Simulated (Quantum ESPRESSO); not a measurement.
# Be4B2Se (I-4m2) in Quantum ESPRESSO: reference runs

How does Be4B2Se come out in PBE? The cell is run as given.

Everything below comes from runs of Quantum ESPRESSO 7.5. Logs are shortened: lines on timing, memory, paths and dates and some standing lists are left out, and cuts for length are marked.

### Step 1. Starting point

It takes space group I-4m2 (No. 119, tetragonal). Conventional cell: a = 4.774 Å, b = 4.774 Å, c = 6.124 Å, α = 90.00°, β = 90.00°, γ = 90.00°. Around Be (site symmetry 2mm) lie 1 Be at 1.51 Å and 1 Se at 1.55 Å. Around Be (site symmetry -4m2) lie 4 Be at 2.39 Å and 2 B at 2.45 Å. Around Be (site symmetry -4m2) lie 2 Be at 1.51 Å. Around B (site symmetry 2mm) lie 1 B at 1.22 Å. Around Se (site symmetry -4m2) lie 2 Be at 1.55 Å.

The cell was built by a generator and needn't be a form met in nature.

### Step 2. Single point, PBE

pw.in reads:

```
&CONTROL
  calculation = 'scf'
  prefix = 'pwscf'
  outdir = './tmp'
  pseudo_dir = './pseudo'
  tprnfor = .true.
  tstress = .true.
  disk_io = 'low'
/
&SYSTEM
  ibrav = 0
  nat = 7
  ntyp = 3
  ecutwfc = 55
  ecutrho = 440
  nbnd = 21
  occupations = 'smearing'
  smearing = 'fd'
  degauss = 0.00367493
/
&ELECTRONS
  conv_thr = 1.4d-09
  electron_maxstep = 120
  mixing_beta = 0.5
/
ATOMIC_SPECIES
Be     9.0122 be_pbe_v1.4.uspp.F.UPF
B     10.8100 b_pbe_v1.4.uspp.F.UPF
Se    78.9710 Se_pbe_v1.uspp.F.UPF
CELL_PARAMETERS angstrom
  -2.3870066900    2.3870066900    3.0619870700
   2.3870066900   -2.3870066900    3.0619870700
   2.3870066900    2.3870066900   -3.0619870700
ATOMIC_POSITIONS crystal
Be     0.5032392500    0.0032392500    0.5000000000
Be     0.9967607500    0.4967607500    0.5000000000
Be     0.5000000000    0.5000000000    0.0000000000
Be     0.7500000000    0.2500000000    0.5000000000
B      0.9007426300    0.9007426300    0.0000000000
B      0.0992573700    0.0992573700    0.0000000000
Se     0.2500000000    0.7500000000    0.5000000000
K_POINTS automatic
8 8 8 0 0 0
```

pp_density.in reads:

```
&INPUTPP
  prefix = 'pwscf'
  outdir = './tmp'
  filplot = 'density.dat'
  plot_num = 0
/
&PLOT
  nfile = 1
  filepp(1) = 'density.dat'
  iflag = 3
  output_format = 6
  fileout = 'density.cube'
/
```

pp_potential.in reads:

```
&INPUTPP
  prefix = 'pwscf'
  outdir = './tmp'
  filplot = 'potential.dat'
  plot_num = 11
/
&PLOT
  nfile = 1
  filepp(1) = 'potential.dat'
  iflag = 3
  output_format = 6
  fileout = 'potential.cube'
/
```

Potentials or basis: SSSP 1.3 efficiency PBE.

Launch:

```
> OMP_NUM_THREADS=1 pw.x -in pw.in > pw.out
> OMP_NUM_THREADS=1 pp.x -in pp_density.in > pp_density.out
> OMP_NUM_THREADS=1 pp.x -in pp_potential.in > pp_potential.out
```

pw.out:

```text
This program is part of the open-source Quantum ESPRESSO suite
     for quantum simulation of materials; please cite
[... 9 lines left out ...]
     --------------------
     sticks:   dense  smooth     PW     G-vecs:    dense   smooth      PW
     Sum        2581    1301    427                73431    25983    4927

     Using Slab Decomposition

     bravais-lattice index     =            0
     lattice parameter (alat)  =       8.6125  a.u.
     unit-cell volume          =     470.9418 (a.u.)^3
     number of atoms/cell      =            7
     number of atomic types    =            3
     number of electrons       =        28.00
     number of Kohn-Sham states=           21
     kinetic-energy cutoff     =      55.0000  Ry
     charge density cutoff     =     440.0000  Ry
     scf convergence threshold =      1.4E-09
     mixing beta               =       0.5000
     number of iterations used =            8  plain     mixing
     Exchange-correlation= SLA  PW   PBE  PBE
                           (   1   4   3   4   0   0   0)

     celldm(1)=   8.612543  celldm(2)=   0.000000  celldm(3)=   0.000000
     celldm(4)=   0.000000  celldm(5)=   0.000000  celldm(6)=   0.000000

     crystal axes: (cart. coord. in units of alat)
               a(1) = (  -0.523746   0.523746   0.671848 )
               a(2) = (   0.523746  -0.523746   0.671848 )
               a(3) = (   0.523746   0.523746  -0.671848 )

     reciprocal axes: (cart. coord. in units 2 pi/alat)
               b(1) = (  0.000000  0.954660  0.744216 )
               b(2) = (  0.954660  0.000000  0.744216 )
               b(3) = (  0.954660  0.954660  0.000000 )

     PseudoPot. # 1 for Be read from file:
     be_pbe_v1.4.uspp.F.UPF
     Pseudo is Ultrasoft, Zval =  4.0
     Generated by new atomic code, or converted to UPF format
     Using radial grid of  769 points,  6 beta functions with:
                l(1) =   0
                l(2) =   0
                l(3) =   0
                l(4) =   1
                l(5) =   1
                l(6) =   2
     Q(r) pseudized with 10 coefficients,  rinner =    1.000   1.000   1.000
                                                       1.000   1.000

     PseudoPot. # 2 for B  read from file:
     b_pbe_v1.4.uspp.F.UPF
     Pseudo is Ultrasoft + core correction, Zval =  3.0
     Generated by new atomic code, or converted to UPF format
     Using radial grid of  781 points,  4 beta functions with:
                l(1) =   0
                l(2) =   0
                l(3) =   1
                l(4) =   1
     Q(r) pseudized with  8 coefficients,  rinner =    1.100   1.100   1.100

     PseudoPot. # 3 for Se read from file:
     Se_pbe_v1.uspp.F.UPF
     Pseudo is Ultrasoft + core correction, Zval =  6.0
     Generated by new atomic code, or converted to UPF format
     Using radial grid of  877 points,  6 beta functions with:
                l(1) =   0
                l(2) =   0
                l(3) =   1
                l(4) =   1
                l(5) =   2
                l(6) =   2
     Q(r) pseudized with  8 coefficients,  rinner =    1.300   1.300   1.300
                                                       1.300   1.300

     atomic species   valence    mass     pseudopotential
     Be                4.00     9.01220     Be( 1.00)
     B                 3.00    10.81000     B ( 1.00)
     Se                6.00    78.97100     Se( 1.00)

      8 Sym. Ops. (no inversion) found

   Cartesian axes

     site n.     atom                  positions (alat units)
         1        Be     tau(   1) = (   0.0000000   0.5237465   0.0043526  )
         2        Be     tau(   2) = (   0.0000000   0.5237465   0.6674951  )
         3        Be     tau(   3) = (   0.0000000   0.0000000   0.6718477  )
         4        Be     tau(   4) = (   0.0000000   0.5237465   0.3359238  )
         5        B      tau(   5) = (  -0.0000000  -0.0000000   1.2103237  )
         6        B      tau(   6) = (  -0.0000000  -0.0000000   0.1333717  )
         7        Se     tau(   7) = (   0.5237465   0.0000000   0.3359238  )

     number of k points=    59  Fermi-Dirac smearing, width (Ry)=  0.0037
                       cart. coord. in units 2pi/alat
        k(    1) = (   0.0000000   0.0000000   0.0000000), wk =   0.0039062
        k(    2) = (   0.1193325   0.1193325   0.0000000), wk =   0.0156250
        k(    3) = (   0.2386651   0.2386651   0.0000000), wk =   0.0156250
        k(    4) = (   0.3579976   0.3579976   0.0000000), wk =   0.0156250
        k(    5) = (  -0.4773302  -0.4773302   0.0000000), wk =   0.0078125
        k(    6) = (   0.1193325   0.0000000   0.0930270), wk =   0.0312500
[... 51 lines left out ...]
        k(   58) = (  -0.8353278  -0.1193325   0.0000000), wk =   0.0156250
        k(   59) = (  -0.9546604  -0.9546604  -0.7442163), wk =   0.0039062

     Dense  grid:    73431 G-vectors     FFT dimensions: (  60,  60,  60)

     Smooth grid:    25983 G-vectors     FFT dimensions: (  45,  45,  45)

     Initial potential from superposition of free atoms

     starting charge      27.9987, renormalised to      28.0000
     Starting wfcs are   32 randomized atomic wfcs

     Self-consistent Calculation

     iteration #  1     ecut=    55.00 Ry     beta= 0.50
     Davidson diagonalization with overlap
     ethr =  1.00E-02,  avg # of iterations =  2.2

     total energy              =    -167.64962294 Ry
     estimated scf accuracy    <       1.01655439 Ry

     iteration #  2     ecut=    55.00 Ry     beta= 0.50
     Davidson diagonalization with overlap
     ethr =  3.63E-03,  avg # of iterations =  2.0
[... 50 lines left out ...]
     total energy              =    -167.88225455 Ry
     estimated scf accuracy    <          2.1E-09 Ry

     iteration # 10     ecut=    55.00 Ry     beta= 0.50
     Davidson diagonalization with overlap
     ethr =  7.34E-12,  avg # of iterations =  3.0

     End of self-consistent calculation

          k = 0.0000 0.0000 0.0000 (  3213 PWs)   bands (ev):

   -93.2039 -91.6892 -91.6123 -91.3573  -8.2421  -1.2975   1.4062   2.5076
     2.5076   3.2999   4.5079   4.5079   4.8639   6.9474   6.9474   6.9778
     9.3395  11.1143  12.2349  13.4677  13.4677

          k = 0.1193 0.1193 0.0000 (  3245 PWs)   bands (ev):

   -93.2039 -91.6892 -91.6123 -91.3573  -8.1807  -1.5469   1.1923   2.3653
     2.5334   2.9223   4.3667   5.2200   5.3069   6.4335   7.3413   7.5799
     9.5934  11.3515  12.7387  13.0348  13.1649
[... 7 lines left out ...]
          k = 0.3580 0.3580 0.0000 (  3233 PWs)   bands (ev):

   -93.2039 -91.6892 -91.6123 -91.3573  -7.8483  -2.5115   0.5012   1.5677
     1.7084   2.3984   5.1358   6.2467   6.8471   8.4015   8.7479   9.3723
    10.5684  11.2935  11.5537  12.4613  13.6537

          k =-0.4773-0.4773 0.0000 (  3236 PWs)   bands (ev):

   -93.2039 -91.6892 -91.6123 -91.3573  -7.7702  -2.6885   0.3925   1.4276
     1.6154   2.1628   5.3428   6.7974   7.6412   8.1030   8.6954   9.1640
    11.4452  12.0078  12.2316  12.9119  13.6111

          k = 0.1193 0.0000 0.0930 (  3239 PWs)   bands (ev):

   -93.2039 -91.6901 -91.6112 -91.3576  -8.1943  -1.4841   1.3314   2.3112
     2.3231   3.2010   4.5858   4.6092   5.2252   6.9551   7.1282   7.4020
     9.5052  11.3626  12.7384  12.8581  13.4796
[... 73 lines left out ...]
          k =-0.4773-0.0000-0.3721 (  3254 PWs)   bands (ev):

   -93.2039 -91.6946 -91.6051 -91.3591  -7.8785  -2.4804   0.6852   1.3767
     1.6415   4.3334   4.5681   5.0757   5.4090   7.9974   8.9689   9.2741
    10.0827  11.6084  12.0715  13.6195  14.4092

          k =-0.3580 0.1193-0.3721 (  3250 PWs)   bands (ev):

   -93.2039 -91.6946 -91.6051 -91.3591  -7.8809  -2.4089   0.3244   1.3865
     1.9997   3.8787   4.6628   5.2194   6.0153   7.2364   8.6085   9.7410
    10.6689  11.5532  12.1547  13.7141  14.2302

          k =-0.2387 0.2387-0.3721 (  3245 PWs)   bands (ev):

   -93.2039 -91.6946 -91.6051 -91.3591  -7.8833  -2.3296   0.0607   1.3754
     2.2686   3.9248   4.1644   5.8080   6.2959   6.7937   8.3340   9.7074
    11.2319  11.5297  12.6801  13.4344  13.8426

          k = 0.2387 0.2387 0.1861 (  3248 PWs)   bands (ev):

   -93.2039 -91.6920 -91.6086 -91.3582  -7.9821  -2.1501   0.6365   1.2947
     2.6811   3.2079   4.1782   5.6541   6.3684   6.7473   8.5785   9.1799
     9.9827  11.3545  12.0466  12.5613  14.3313
[... 67 lines left out ...]
          k =-0.8353-0.2387-0.2791 (  3253 PWs)   bands (ev):

   -93.2039 -91.6938 -91.6061 -91.3589  -7.8546  -2.3489   0.1191   1.1521
     2.1386   3.7539   4.5270   5.6147   6.2133   6.7022   8.6072  10.1818
    10.9780  11.9348  12.4180  13.8598  14.0932

          k = 0.0000 0.4773-0.1861 (  3257 PWs)   bands (ev):

   -93.2039 -91.6920 -91.6086 -91.3582  -7.8825  -2.4065   0.3099   1.5306
     1.8078   4.2072   4.8503   4.8540   5.9068   7.7243   8.4416   9.1349
     9.6663  11.7863  13.1486  13.9730  14.1803

          k =-0.8353-0.3580-0.1861 (  3250 PWs)   bands (ev):

   -93.2039 -91.6920 -91.6086 -91.3582  -7.8128  -2.4733  -0.0405   1.0884
     2.1567   3.9837   4.7837   5.5628   6.3980   6.7829   8.5483   9.5844
    10.7793  12.3694  13.0012  13.5709  14.4519

          k =-0.7160-0.2387-0.1861 (  3232 PWs)   bands (ev):

   -93.2039 -91.6920 -91.6086 -91.3582  -7.7842  -2.4716  -0.2091   0.8934
     2.3359   4.1537   4.4631   5.8375   6.0071   7.5086   8.1317  10.0600
    11.3810  12.3078  12.7549  13.5956  14.3268

          k = 0.0000 0.3580-0.0930 (  3243 PWs)   bands (ev):

   -93.2039 -91.6900 -91.6112 -91.3576  -7.9978  -2.1165   0.5632   1.8534
     1.9830   3.9111   4.5159   4.9560   5.8343   7.1838   8.2146   8.8275
     9.6088  10.7560  12.9220  13.6435  14.5708

          k = 0.1193 0.4773-0.0930 (  3246 PWs)   bands (ev):

   -93.2039 -91.6900 -91.6112 -91.3576  -7.8691  -2.3889   0.1245   1.2538
     2.2100   3.9206   4.5205   5.4193   6.5712   7.5375   7.8481   9.4006
     9.9317  11.6597  13.3540  13.8470  14.0559

          k =-0.7160-0.3580-0.0930 (  3236 PWs)   bands (ev):

   -93.2039 -91.6900 -91.6112 -91.3576  -7.7732  -2.5430  -0.1225   0.8116
     2.2963   3.9076   4.8162   5.5923   6.3954   7.7948   8.5458   9.4499
    11.3903  12.2137  12.9009  13.3041  13.9823
[... 13 lines left out ...]
          k = 0.2387 0.4773 0.0000 (  3247 PWs)   bands (ev):

   -93.2039 -91.6892 -91.6123 -91.3573  -7.8298  -2.4954   0.1910   1.0761
     2.1539   3.2467   4.9102   5.6164   7.1568   7.8204   8.3128   9.4200
    10.4276  11.7559  12.4899  13.3342  13.8102

          k =-0.5967-0.3580 0.0000 (  3222 PWs)   bands (ev):

   -93.2039 -91.6892 -91.6123 -91.3573  -7.7619  -2.6306   0.0858   0.8536
     2.0829   3.1262   5.3971   5.7867   6.7122   8.2682   8.9484   9.2990
    11.5676  12.2123  12.3120  13.0326  13.8203

          k = 0.4773 0.4773 0.3721 (  3248 PWs)   bands (ev):

   -93.2039 -91.6946 -91.6051 -91.3591  -7.7668  -2.5715   0.0737   0.1960
     3.2564   3.2820   4.2915   6.8840   7.7041   7.7663   8.2044   8.7418
    10.6839  11.8903  12.8050  13.3364  13.4943
[... 19 lines left out ...]
          k =-0.8353-0.1193-0.1861 (  3252 PWs)   bands (ev):

   -93.2039 -91.6920 -91.6086 -91.3582  -7.7986  -2.3731   0.1823   0.6744
     2.1651   3.0782   4.8720   6.0185   6.4381   7.1663   8.4946  10.0597
    10.5666  12.4830  12.9032  13.8529  14.7956

          k = 0.0000 0.5967-0.0930 (  3254 PWs)   bands (ev):

   -93.2039 -91.6900 -91.6112 -91.3576  -7.8021  -2.4493  -0.1365   1.0724
     2.0898   3.9035   5.2039   5.9106   6.2044   6.5718   8.0407   9.2517
    10.8653  12.5531  13.7784  13.8734  14.4144

          k =-0.8353-0.2387-0.0930 (  3252 PWs)   bands (ev):

   -93.2039 -91.6900 -91.6112 -91.3576  -7.7554  -2.4704  -0.1372   0.5900
     2.3537   3.6408   4.9839   5.7571   6.2992   7.4276   8.5036   9.1699
    11.0466  12.6483  13.4714  14.1235  14.5621
[... 7 lines left out ...]
          k = 0.1193 0.5967 0.0000 (  3259 PWs)   bands (ev):

   -93.2039 -91.6892 -91.6123 -91.3573  -7.7859  -2.4713  -0.1659   0.8157
     2.3777   3.9825   4.8276   5.8086   6.2608   7.2441   7.9907   9.2614
    11.0432  12.4676  13.6123  13.8993  14.2733

          k =-0.7160-0.2387 0.0000 (  3244 PWs)   bands (ev):

   -93.2039 -91.6892 -91.6123 -91.3573  -7.7432  -2.5225  -0.1503   0.4274
     2.5723   4.1205   4.8613   5.1862   6.1400   8.3098   8.5666   9.0131
    11.2979  12.7747  12.7819  13.8519  14.3915

          k = 0.0000 0.0000 0.5582 (  3258 PWs)   bands (ev):

   -93.2039 -91.6920 -91.6086 -91.3582  -7.8053  -2.3343   0.6339   0.6339
     1.6549   2.6121   5.0398   6.4930   6.4930   7.1364   8.7482  10.0756
    10.0756  12.9318  12.9318  13.1232  14.4442
[... 7 lines left out ...]
          k = 0.0000 0.7160 0.0000 (  3256 PWs)   bands (ev):

   -93.2039 -91.6892 -91.6123 -91.3573  -7.7434  -2.4713  -0.1836   0.7064
     2.0517   3.5099   5.1666   6.0743   6.9021   6.9850   8.1017   8.8837
    11.0106  12.7719  14.2129  14.3136  14.6651

          k =-0.8353-0.1193 0.0000 (  3268 PWs)   bands (ev):

   -93.2039 -91.6892 -91.6123 -91.3573  -7.7263  -2.4792   0.0718   0.3608
     2.1598   3.0139   4.9730   6.5285   6.6977   8.0662   8.1852   8.7947
    10.1318  13.3617  13.9842  14.6146  14.7084

          k =-0.9547-0.9547-0.7442 (  3282 PWs)   bands (ev):

   -93.2039 -91.6892 -91.6124 -91.3573  -7.7198  -2.4827   0.4277   0.4277
     1.6070   2.5162   5.0112   7.3758   7.5521   7.5521   8.6242   8.7994
     8.7994  13.8012  14.5114  14.5114  15.2262

     the Fermi energy is     7.8785 ev

!    total energy              =    -167.88225455 Ry
     estimated scf accuracy    <          2.6E-11 Ry
     smearing contrib. (-TS)   =      -0.00157270 Ry
     internal energy E=F+TS    =    -167.88068185 Ry

     The total energy is F=E-TS. E is the sum of the following terms:
     one-electron contribution =     -64.31714681 Ry
     hartree contribution      =      26.11526418 Ry
     xc contribution           =     -56.49221902 Ry
     ewald contribution        =     -73.18658020 Ry

     convergence has been achieved in  10 iterations

     Forces acting on atoms (cartesian axes, Ry/au):

     atom    1 type  1   force =    -0.00000000   -0.00000000    0.31512248
     atom    2 type  1   force =     0.00000000    0.00000000   -0.31512248
     atom    3 type  1   force =     0.00000000    0.00000000   -0.00000000
     atom    4 type  1   force =     0.00000000   -0.00000000    0.00000000
     atom    5 type  2   force =     0.00000000   -0.00000000   -0.88692134
     atom    6 type  2   force =    -0.00000000   -0.00000000    0.88692134
     atom    7 type  3   force =     0.00000000    0.00000000   -0.00000000

     Total force =     1.331114     Total SCF correction =     0.000001

     Computing stress (Cartesian axis) and pressure

          total   stress  (Ry/bohr**3)                   (kbar)     P=      699.20
  -0.00079341  -0.00000000   0.00000000         -116.71       -0.00        0.00
  -0.00000000  -0.00079341   0.00000000           -0.00     -116.71        0.00
   0.00000000   0.00000000   0.01584598            0.00        0.00     2331.02

=------------------------------------------------------------------------------=
   JOB DONE.
=------------------------------------------------------------------------------=
```

It took 2.3 min on 1 thread of Intel Xeon Platinum 8259CL at 2.50GHz (Skylake/Cascade Lake), shared host; peak memory 0.36 GiB.

What came out:

| Item | Value |
| --- | --- |
| Free energy | -2284.1544 eV |
| Pressure | 69.9 GPa |
| Largest force | 22.804 eV/Å |
| Band gap on the k mesh | none (metal or under the smearing width) |

Forces on the atoms (eV/Å):
```
Be    0.000   0.000   8.102
Be    0.000   0.000  -8.102
Be    0.000   0.000   0.000
Be    0.000   0.000   0.000
B     0.000   0.000 -22.804
B     0.000   0.000  22.804
Se    0.000   0.000   0.000
```

Caveat: the pressure on the cell as given is tens of GPa; forces of over 1 eV/Å show positions far from the minimum, so gaps and moduli don't describe the material at rest.
